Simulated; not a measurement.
# DyC4: from a guess to a relaxed structure, part 2 of 2

Where does this trial cell of DyC4 go when cell and atoms are let free?

DFT PBE, scalar-relativistic, plane waves, PAW; 4f electrons in the core of a trivalent norm-conserving potential.

## 4. Full relaxation

The end of the coarse run is made exact in the group found at a tolerance of 0.06 Å and reduced to its primitive cell.

Input file input.yaml:

```yaml
crystal:
  lattice:
    - [-2.6826050594, 2.6826050594, 2.6826050594]
    - [2.6826050594, -2.6826050594, 2.6826050594]
    - [2.6826050594, 2.6826050594, -2.6826050594]
  atoms:
    - { symbol: Dy, position: [0.0, 0.0, 0.0] }
    - { symbol: C, position: [0.5, 0.5, 0.5] }
    - { symbol: C, position: [0.0, 0.0, 0.5] }
    - { symbol: C, position: [0.0, 0.5, 0.0] }
    - { symbol: C, position: [0.5, 0.0, 0.0] }
basis:
  ecutwfc: 630
kpoints:
  mp_grid: { grid: [10, 10, 10] }
hamiltonian:
  xc: pbe
  pseudopotentials:
    kind: paw
    paw: { Dy: "pseudopotentials/pbe/nc/lanthanide_3plus/Dy.nc.paw" }
scf:
  occupations: { method: gaussian, width: 0.1 }
output:
  forces: true
  stress: true
  eigenvalues: true
relax:
  adjacent_minimum: "off"
  f_tol: 0.01
  max_steps: 80
  cell: { stress_tol: 0.05 }
```

Run with:

```
$ dft run input.yaml --threads 1 --pin off --max-ram 2560MiB --backend cpu --events-out ev --progress --plain --runs-dir out
```

What it wrote:

```text
Warning: RAYON_NUM_THREADS=1 ignored (pool sized by the plan → 1); use --threads N
Dy: read from a norm-conserving record beside PAW files; such a site has no one-centre terms, and under a hybrid no exact exchange with its core (scaled_semilocal), whatever hamiltonian.pseudopotentials.frozen_core_exchange says
Engine: dft, aarch64-unknown-linux-gnu
Pseudopotentials: kind: paw
Pseudopotential: Dy, nc, valence charge 11, recommended cutoff 625.861884 eV (normal), <dir>
Pseudopotential: C, paw, valence charge 4, recommended cutoff 420 eV (normal), C.paw
Functional definition: PBE
  parameter kappa = 0.804
  parameter beta = 0.06672455060314922
  exchange = pbe_x(kappa = kappa, mu = beta*pi^2/3)
  correlation = pbe_c(beta = beta)
Crystal: 5 atoms, lattice volume = 77.220 Å³
Basis set: ecut = 630 eV, 2779 PW (Γ), exchange–correlation on 80×80×80 points (8 copies of the dense FFT grid, shifted against one another)
Bands: 19, of which v1, the nominal top of the filled ones, is band 14 counted from 1 (13 counted from 0)
Symmetry: 48 space group operations
Space group: Im-3m (ITA 229), of the structure as read, at distance tolerance 4.3e-5 Å
k-points: 47 of 1000
Non-local potential: Dy, projectors of the file, l = 0: 2, l = 1: 2, l = 2: 2, l = 3: 1
Non-local potential: C, projectors of the file, l = 0: 2, l = 1: 2, l = 2: 1
PAW form: soft (Blöchl's): semilocal exchange-correlation on the pseudo side does not see the compensation charge
PAW one-centre angular grid: C, 110 points (default); XC on 64 Gauss nodes
Initial density: superposition of atomic densities (chi_scale 0.1, normalization cell, long waves kept (reshape's long-wave potential 0.00 eV rms))
Initial wavefunctions: pseudopotential atomic-orbital guess
Functional: x = pbe(κ = 0.804, μ = 0.2195149727645171), c = pbe(β = 0.06672455060314922)
SCF iter   1: F=—  HF=-2169.973324 eV  |F-HF|=—  |Δ(HF+E_count)|=         —  Δρ=7.41e-2  dr2=6.70e0  ethr=3.10e-3  ⟨swp⟩=6.5  Hψ=4968  notcnv=0
preconditioner: auto → Kerker (q_TF=auto, 2.290 Å⁻¹)  [metal: Δε(μ)=0.008 eV  Ē_g=6.343 eV  σ=0.100 eV  W_gap=0.04  n_scr=12 (ndim 8)  ℏωp=18.4 eV  f_vac=0.000  D(μ)=2.15/eV (n_scr^D=12)]
SCF iter   2: F=—  HF=-2168.484165 eV  |F-HF|=—  |Δ(HF+E_count)|=    1.49e0  Δρ=3.41e-2  dr2=1.72e0  ethr=3.10e-3  ⟨swp⟩=3.3  Hψ=2197  notcnv=0  defer=37
SCF iter   3: F=—  HF=-2167.936367 eV  |F-HF|=—  |Δ(HF+E_count)|=   5.48e-1  Δρ=7.57e-3  dr2=9.51e-2  ethr=3.10e-3  ⟨swp⟩=3.4  Hψ=2036  notcnv=0  defer=37
SCF iter   4: F=—  HF=-2167.925676 eV  |F-HF|=—  |Δ(HF+E_count)|=   1.07e-2  Δρ=3.17e-3  dr2=7.16e-3  ethr=3.52e-4  ⟨swp⟩=2.9  Hψ=1953  notcnv=0  defer=32
SCF iter   5: F=—  HF=-2167.930445 eV  |F-HF|=—  |Δ(HF+E_count)|=   4.77e-3  Δρ=7.06e-4  dr2=3.14e-4  ethr=2.65e-5  ⟨swp⟩=2.6  Hψ=1640  notcnv=0  defer=32
SCF iter   6: F=—  HF=-2167.931072 eV  |F-HF|=—  |Δ(HF+E_count)|=   6.27e-4  Δρ=1.79e-4  dr2=2.50e-5  ethr=1.16e-6  ⟨swp⟩=2.5  Hψ=1519  notcnv=0  defer=32
SCF iter   7: F=—  HF=-2167.931164 eV  |F-HF|=—  |Δ(HF+E_count)|=   9.21e-5  Δρ=2.65e-5  dr2=2.90e-7  ethr=9.25e-8  ⟨swp⟩=2.8  Hψ=1610  notcnv=0  defer=32
SCF iter   8: F=-2167.931166 eV  HF=-2167.931166 eV  |F-HF|=1.52e-8  |Δ(HF+E_count)|=   1.24e-6  Δρ=4.97e-6  dr2=1.37e-8  ethr=3.70e-10  ⟨swp⟩=11.4  Hψ=5289  notcnv=0
SCF 1 converged in 8 iterations: F = -2167.931166 eV  dr2 = 1.37e-8
relax step   1: F+E_penalty+E_count = -2167.93116574 eV  Δ(F+E_penalty+E_count) = +0.000e0 eV  max|allowed force component| = 3.550e-30 eV/Å  Δτ_max = 0.0000 Å  P = -1.420 GPa  Ω = 77.220 Å³  (8 SCF iters, dr2 threshold 1.00e-7 eV, accepted)
Crystal: 5 atoms, lattice volume = 75.643 Å³
Basis set: ecut = 630 eV, 2731 PW (Γ), exchange–correlation on 80×80×80 points (8 copies of the dense FFT grid, shifted against one another)
Initial density: handed on by an earlier stage of this run
Initial wavefunctions: those handed on with the density
iter 1 solved again at ethr=9.98e-6 eV; its pass at ethr=3.10e-3 eV (dr2=2.69e-3 eV) is discarded
SCF iter   1: F=—  HF=-2167.938872 eV  |F-HF|=—  |Δ(HF+E_count)|=         —  Δρ=1.23e-3  dr2=2.99e-3  ethr=9.98e-6  ⟨swp⟩=2.1  Hψ=6449  notcnv=0
preconditioner: auto → none  [insulator: Δε(μ)=0.120 eV  Ē_g=10.023 eV  σ=0.100 eV  W_gap=0.57  n_scr=12 (ndim 8)  ℏωp=21.3 eV  f_vac=0.000  D(μ)=1.34/eV (n_scr^D=12)  ε∞_Penn≈5.5]
SCF iter   2: F=—  HF=-2167.937979 eV  |F-HF|=—  |Δ(HF+E_count)|=   8.93e-4  Δρ=6.15e-4  dr2=1.99e-4  ethr=9.98e-6  ⟨swp⟩=2.5  Hψ=1659  notcnv=0
SCF iter   3: F=—  HF=-2167.937967 eV  |F-HF|=—  |Δ(HF+E_count)|=   1.13e-5  Δρ=2.56e-4  dr2=2.76e-5  ethr=7.36e-7  ⟨swp⟩=3.1  Hψ=1659  notcnv=0
SCF iter   4: F=—  HF=-2167.937976 eV  |F-HF|=—  |Δ(HF+E_count)|=   8.39e-6  Δρ=8.67e-5  dr2=3.62e-6  ethr=1.02e-7  ⟨swp⟩=2.3  Hψ=1314  notcnv=0
iter 5 did not close the SCF: its close was put off for the readings that it lacked (scf_convergence_deferred on its scf_iter line)
SCF iter   5: F=-2167.937977 eV  HF=-2167.937977 eV  |F-HF|=4.90e-8  |Δ(HF+E_count)|=   1.34e-6  Δρ=1.15e-5  dr2=7.95e-8  ethr=1.34e-8  ⟨swp⟩=2.3  Hψ=1459  notcnv=0
SCF iter   6: F=-2167.937977 eV  HF=-2167.937977 eV  |F-HF|=6.42e-10  |Δ(HF+E_count)|=   5.85e-8  Δρ=7.96e-7  dr2=6.96e-10  ethr=2.95e-10  ⟨swp⟩=4.1  Hψ=4472  notcnv=0
SCF 2 converged in 6 iterations: F = -2167.937977 eV  dr2 = 6.96e-10
relax step   2: F+E_penalty+E_count = -2167.93797720 eV  Δ(F+E_penalty+E_count) = -6.811e-3 eV  max|allowed force component| = 2.556e-29 eV/Å  Δτ_max = 0.0000 Å  P = +0.164 GPa  Ω = 75.643 Å³  energy of the carried Pulay correction = +5.041e-4 eV  (6 SCF iters, dr2 threshold 5.00e-7 eV, accepted)
Crystal: 5 atoms, lattice volume = 75.803 Å³
iter 1 solved again at ethr=1.19e-7 eV; its pass at ethr=3.10e-3 eV (dr2=3.22e-5 eV) is discarded
SCF iter   1: F=—  HF=-2167.938004 eV  |F-HF|=—  |Δ(HF+E_count)|=         —  Δρ=1.25e-4  dr2=3.10e-5  ethr=1.19e-7  ⟨swp⟩=2.7  Hψ=6292  notcnv=0
preconditioner: auto → none  [insulator: Δε(μ)=0.114 eV  Ē_g=10.000 eV  σ=0.100 eV  W_gap=0.55  n_scr=12 (ndim 8)  ℏωp=21.3 eV  f_vac=0.000  D(μ)=1.37/eV (n_scr^D=12)  ε∞_Penn≈5.5]
SCF iter   2: F=—  HF=-2167.938005 eV  |F-HF|=—  |Δ(HF+E_count)|=   1.28e-6  Δρ=6.28e-5  dr2=2.14e-6  ethr=1.15e-7  ⟨swp⟩=2.1  Hψ=1376  notcnv=0
SCF iter   3: F=—  HF=-2167.938005 eV  |F-HF|=—  |Δ(HF+E_count)|=   2.96e-7  Δρ=2.64e-5  dr2=3.09e-7  ethr=7.93e-9  ⟨swp⟩=3.1  Hψ=1583  notcnv=0
iter 4 did not close the SCF: its close was put off for the readings that it lacked (scf_convergence_deferred on its scf_iter line)
SCF iter   4: F=-2167.938005 eV  HF=-2167.938005 eV  |F-HF|=9.69e-9  |Δ(HF+E_count)|=   8.16e-8  Δρ=9.23e-6  dr2=4.30e-8  ethr=1.14e-9  ⟨swp⟩=2.4  Hψ=1398  notcnv=0
iter 5 did not close the SCF: its close was put off for the readings that it lacked (scf_convergence_deferred on its scf_iter line)
SCF iter   5: F=-2167.938005 eV  HF=-2167.938005 eV  |F-HF|=5.69e-10  |Δ(HF+E_count)|=   1.46e-8  Δρ=1.48e-6  dr2=1.29e-9  ethr=1.59e-10  ⟨swp⟩=2.6  Hψ=1470  notcnv=0
SCF iter   6: F=-2167.938005 eV  HF=-2167.938005 eV  |F-HF|=8.19e-12  |Δ(HF+E_count)|=  7.46e-10  Δρ=1.18e-7  dr2=1.44e-11  ethr=4.77e-12  ⟨swp⟩=3.5  Hψ=3879  notcnv=0
SCF 3 converged in 6 iterations: F = -2167.938005 eV  dr2 = 1.44e-11
relax step   3: F+E_penalty+E_count = -2167.93800503 eV  Δ(F+E_penalty+E_count) = -2.783e-5 eV  max|allowed force component| = 2.035e-29 eV/Å  Δτ_max = 0.0000 Å  P = -0.004 GPa  Ω = 75.803 Å³  energy of the carried Pulay correction = +4.525e-4 eV  (6 SCF iters, dr2 threshold 6.68e-8 eV, accepted)
Initial wavefunctions: pseudopotential atomic-orbital guess (no wavefunctions were taken with the density)
iter 1 solved again at ethr=2.36e-7 eV; its pass at ethr=3.10e-3 eV (dr2=6.36e-5 eV) is discarded
SCF iter   1: F=—  HF=-2167.937584 eV  |F-HF|=—  |Δ(HF+E_count)|=         —  Δρ=3.16e-5  dr2=5.63e-8  ethr=2.36e-7  ⟨swp⟩=4.3  Hψ=8017  notcnv=0
preconditioner: auto → none  [insulator: Δε(μ)=0.114 eV  Ē_g=10.001 eV  σ=0.100 eV  W_gap=0.55  n_scr=12 (ndim 8)  ℏωp=21.3 eV  f_vac=0.000  D(μ)=1.36/eV (n_scr^D=12)  ε∞_Penn≈5.5]
SCF iter   2: F=—  HF=-2167.937595 eV  |F-HF|=—  |Δ(HF+E_count)|=   1.02e-5  Δρ=1.57e-5  dr2=1.30e-8  ethr=2.08e-10  ⟨swp⟩=3.5  Hψ=1987  notcnv=0
SCF iter   3: F=—  HF=-2167.937595 eV  |F-HF|=—  |Δ(HF+E_count)|=   5.82e-8  Δρ=1.49e-6  dr2=1.53e-9  ethr=4.82e-11  ⟨swp⟩=2.1  Hψ=1535  notcnv=0
iter 4 did not close the SCF: its close was put off for the readings that it lacked (scf_convergence_deferred on its scf_iter line)
SCF iter   4: F=-2167.937595 eV  HF=-2167.937595 eV  |F-HF|=2.36e-11  |Δ(HF+E_count)|=  1.80e-10  Δρ=3.86e-7  dr2=3.11e-11  ethr=5.65e-12  ⟨swp⟩=2.8  Hψ=1660  notcnv=0
iter 5 did not close the SCF: its close was put off for the readings that it lacked (scf_convergence_deferred on its scf_iter line)
SCF iter   5: F=-2167.937595 eV  HF=-2167.937595 eV  |F-HF|=9.09e-13  |Δ(HF+E_count)|=  2.96e-11  Δρ=4.62e-8  dr2=1.44e-12  ethr=1.00e-12  ⟨swp⟩=1.8  Hψ=1171  notcnv=0
SCF iter   6: F=-2167.937595 eV  HF=-2167.937595 eV  |F-HF|=9.09e-13  |Δ(HF+E_count)|=  4.55e-13  Δρ=1.44e-8  dr2=1.61e-13  ethr=1.00e-12  ⟨swp⟩=4.6  Hψ=4047  notcnv=0
SCF 4 converged in 6 iterations: F = -2167.937595 eV  dr2 = 1.61e-13
relax step   4: F+E_penalty+E_count = -2167.93759467 eV  Δ(F+E_penalty+E_count) = +4.104e-4 eV  max|allowed force component| = 1.793e-29 eV/Å  Δτ_max = 0.0000 Å  P = -0.015 GPa  Ω = 75.803 Å³  stress off target by 1.46e-2 GPa  SCF on the basis re-selected at this cell (its energy is not comparable with the rows above)  (6 SCF iters)
basis re-selected at this cell: Δ(F+E_penalty+E_count) = +4.104e-4 eV, ΔP = -0.011 GPa vs the last step (what re-selecting the basis moved, of the pressure what is left beyond the Pulay correction that the steps carried, after the strain that the cell walked since its last selection, with what the two solves' SCF thresholds leave and, on support functions, any second-order correction that the steps lacked; it is no measure of the basis error at this ecutwfc). This SCF's stress stands 1.46e-2 GPa from its target on what of the cell is left free (relax.cell.stress_tol is 5.00e-2 GPa) and its largest allowed force component is 1.79e-29 eV/Å (relax.f_tol is 1.00e-2 eV/Å): within both
SCF converged after 6 iterations
Free energy (F): -2167.937595 eV
Harris-Foulkes:  -2167.937595 eV  (|F-HF|=9.09e-13)
Internal energy: -2167.930771 eV  (E = F + TS)
E sigma→0 (E₀):  -2167.934183 eV
Entropy (-TS):   -0.006824 eV (-1.365 meV/atom)
Fermi energy:    5.383075 eV
--- Per-component energies (eV) ---
  E_band       = -150.662020
  E_kinetic    = 598.970984
  E_local      = -1076.074690  (includes V_loc(G=0)·N_el)
  E_nonlocal   = 138.437386
  E_hartree    = 314.261298
  E_xc         = -478.176338
  E_vxc        = -422.960177  (∫ρ·V_xc dr)
  E_paw        = -389.812622  (= ΣΔE_a)
  E_vpaw       = -17.558127  (= ΣTr[D̂ρ^β])
  E_aug_tail   = 0.000001  (compensation charges beyond the density's cutoff)
  E_ewald      = -1275.536789
  E_smearing   = -0.006824  (= −TS)
  E_closure    = 0.000000  (closes the sum)
  Σ components = -2167.937595   (vs F -2167.937595, Δ=0.00e0)
--- Forces (eV/Å), atoms counted from 1 ---
  atom   1  Dy    -0.00000000     0.00000000    -0.00000000
  atom   2  C      0.00000000    -0.00000000     0.00000000
  atom   3  C      0.00000000     0.00000000    -0.00000000
  atom   4  C      0.00000000    -0.00000000     0.00000000
  atom   5  C      0.00000000    -0.00000000     0.00000000
  max |Σ_I F_I| component: 1.34e-29 eV/Å
--- Stress (GPa, compression-positive) ---
       -0.014621      -0.000000      -0.000000
        0.000000      -0.014621       0.000000
        0.000000      -0.000000      -0.014621
  P = ⅓ Tr σ = -0.0146 GPa (-0.146 kbar)
--- Band table (eV; the first three rows and the last of 47) ---
  k-point 0: bands = ["-38.7766", "-15.1094", "-15.1094", "-15.1094", "-5.7983", "-2.6413", "-2.6413", "-2.6413", "3.7525", "3.7525", "3.7525", "4.8989", "4.8989", "4.8989", "8.0989", "8.0989", "8.0989", "8.2138", "9.4047"]
  k-point 1: bands = ["-38.7765", "-15.1231", "-15.1146", "-15.1087", "-5.6953", "-2.6797", "-2.6693", "-2.5606", "3.7210", "3.7571", "3.9094", "4.6765", "4.8512", "4.8900", "7.8114", "7.8116", "7.9115", "8.1344", "9.3895"]
  k-point 2: bands = ["-38.7763", "-15.1586", "-15.1281", "-15.1068", "-5.4065", "-2.7758", "-2.7540", "-2.3354", "3.6133", "3.7774", "4.1868", "4.3543", "4.6609", "4.8666", "7.1609", "7.2796", "7.3732", "8.1622", "8.9874"]
  k-point 46: bands = ["-38.7747", "-15.2238", "-15.2238", "-15.2238", "-2.7592", "-2.7592", "-2.7592", "-0.2912", "1.4673", "1.4673", "1.9876", "2.9289", "2.9289", "2.9289", "7.7189", "7.7189", "7.7189", "8.9071", "8.9071"]
--- Relaxed structure (3 steps of the walk, 3 accepted, 1 SCFs on fresh bases) ---
  F+E_penalty+E_count = -2167.93759467 eV   max|allowed force component| = 1.793e-29 eV/Å   (the final SCF, on the basis selected at the relaxed cell)
  cell:  # Å, volume = 75.8029 Å³
    - [-2.6660929759928584, 2.6660929759928584, 2.6660929759928584]
    - [2.6660929759928584, -2.6660929759928584, 2.6660929759928584]
    - [2.6660929759928584, 2.6660929759928584, -2.6660929759928584]
  atoms:
    - { symbol: Dy, position: [7.47846582326172e-37, 8.413274051607885e-37, 1.589173987485328e-36] }
    - { symbol: C, position: [0.49999999999999994, 0.49999999999999994, 0.49999999999999994] }
    - { symbol: C, position: [0.0, 0.0, 0.49999999999999994] }
    - { symbol: C, position: [0.0, 0.49999999999999994, 0.0] }
    - { symbol: C, position: [0.49999999999999994, 0.0, 0.0] }
```

It took 32 s on 1 thread of Arm Neoverse V1, shared host; peak memory 0.39 GiB.

Step by step:

| step | energy from step 1 (eV/cell) | largest force component (eV/Å) | pressure (GPa) | volume (Å³) |
| --- | --- | --- | --- | --- |
| 1 | 0.0000 | 0.0000 | -1.42 | 77.22 |
| 2 | -0.0068 | 0.0000 | 0.16 | 75.64 |
| 3 | -0.0068 | 0.0000 | 0.00 | 75.80 |
| 4 | -0.0064 | 0.0000 | -0.01 | 75.80 |

Step 1 is the start. Step 4 repeats the geometry before it on a plane-wave basis chosen anew for that cell, so its energy need not be comparable with the rows above.

Lengths and angles in the start's conventional setting:

|  | before | after | change |
| --- | --- | --- | --- |
| a (Å) | 5.365 | 5.332 | -0.6 % |
| b (Å) | 5.365 | 5.332 | -0.6 % |
| c (Å) | 5.365 | 5.332 | -0.6 % |
| volume (Å³/atom) | 15.44 | 15.16 | -1.8 % |
| shortest distance (Å) | 2.323 | 2.309 | -0.6 % |
| space group (0.01 Å) | Im-3m | Im-3m | same |

The run keeps the 48 symmetry operations of the start, so it could not have lowered the symmetry.

## 5. Variant: xc_grid 2, mixing.algorithm msr1, mixing.beta 0.5, mixing.ndim 2

Input file input.yaml:

```yaml
crystal:
  lattice:
    - [-2.666092976, 2.666092976, 2.666092976]
    - [2.666092976, -2.666092976, 2.666092976]
    - [2.666092976, 2.666092976, -2.666092976]
  atoms:
    - { symbol: Dy, position: [0.0, 0.0, 0.0] }
    - { symbol: C, position: [0.5, 0.5, 0.5] }
    - { symbol: C, position: [0.0, 0.0, 0.5] }
    - { symbol: C, position: [0.0, 0.5, 0.0] }
    - { symbol: C, position: [0.5, 0.0, 0.0] }
basis:
  ecutwfc: 630
  xc_grid: 2
kpoints:
  mp_grid: { grid: [10, 10, 10] }
hamiltonian:
  xc: pbe
  pseudopotentials:
    kind: paw
    paw: { Dy: "pseudopotentials/pbe/nc/lanthanide_3plus/Dy.nc.paw" }
scf:
  occupations: { method: gaussian, width: 0.1 }
  mixing: { algorithm: msr1, beta: 0.5, ndim: 2 }
output:
  forces: true
  eigenvalues: true
  stress: true
```

Run with:

```
$ dft run input.yaml --threads 1 --pin off --max-ram 2560MiB --backend cpu --events-out ev --progress --plain --runs-dir out
```

What it wrote (excerpt; [...] marks lines left out):

```text
Warning: RAYON_NUM_THREADS=1 ignored (pool sized by the plan → 1); use --threads N
Dy: read from a norm-conserving record beside PAW files; such a site has no one-centre terms, and under a hybrid no exact exchange with its core (scaled_semilocal), whatever hamiltonian.pseudopotentials.frozen_core_exchange says
[...]
[... 4 set-up lines as earlier in the session ...]
[...]
Crystal: 5 atoms, lattice volume = 75.803 Å³
Basis set: ecut = 630 eV, 2731 PW (Γ), exchange–correlation on 80×80×80 points (8 copies of the dense FFT grid, shifted against one another)
Bands: 19, of which v1, the nominal top of the filled ones, is band 14 counted from 1 (13 counted from 0)
[... 1 set-up line as earlier in the session ...]
[...]
SCF converged after 8 iterations
Free energy (F): -2167.937595 eV
[...]
E sigma→0 (E₀):  -2167.934183 eV
Entropy (-TS):   -0.006824 eV (-1.365 meV/atom)
Fermi energy:    5.383122 eV
[...]
--- Forces (eV/Å), atoms counted from 1 ---
  atom   1  Dy    -0.00000000    -0.00000000     0.00000000
  atom   2  C      0.00000000    -0.00000000     0.00000000
  atom   3  C      0.00000000     0.00000000    -0.00000000
  atom   4  C      0.00000000     0.00000000     0.00000000
  atom   5  C      0.00000000    -0.00000000    -0.00000000
[...]
--- Stress (GPa, compression-positive) ---
       -0.014335      -0.000000       0.000000
        0.000000      -0.014335       0.000000
       -0.000000      -0.000000      -0.014335
  P = ⅓ Tr σ = -0.0143 GPa (-0.143 kbar)
--- Band table (eV; the first three rows and the last of 47) ---
  k-point 0: bands = ["-38.7765", "-15.1092", "-15.1092", "-15.1092", "-5.7982", "-2.6413", "-2.6413", "-2.6413", "3.7525", "3.7525", "3.7525", "4.8990", "4.8990", "4.8990", "8.0989", "8.0989", "8.0989", "8.2139", "9.4047"]
[...]
```

Run time: 7.5 s. Hardware: 1 thread of Arm Neoverse V1, shared host; peak memory 0.36 GiB.

```
    run     ending  energy change  pressure (GPa)  gap (eV)  force (eV/Å)  cycles   time
 step 4  converged              0             0.0      0.00          0.00       -   32 s
variant  converged   0.0 meV/atom             0.0      0.00          0.00       8  7.5 s
```

With the changed mixing the energy agrees within 0.5 meV/atom.

## 6. Results

This closing draws on all 2 parts. Changes of volume or cell count from the first structure of part 1.

| quantity | value |
| --- | --- |
| symmetry at the end (tolerance 0.05 Å) | space group Im-3m (No. 229) |
| conventional cell | a = 5.332 Å, b = 5.332 Å, c = 5.332 Å, α = 90.00°, β = 90.00°, γ = 90.00° |
| volume | 15.16 Å³/atom |
| energy over the elements | +3.40 eV/atom |
| gap on the mesh | none (metal) |

The space group Im-3m (No. 229) is kept, and the volume per atom shrinks by 38.0 % from the first guess. The formation energy is positive, so the separate elements lie lower. No finished test with a distortion of lower symmetry is shown, so the end may be a saddle point. Spin-orbit coupling is left out for Dy. The lanthanide's 4f electrons sit in the core of its potential, so it is trivalent by construction and shows no f bands or moments.

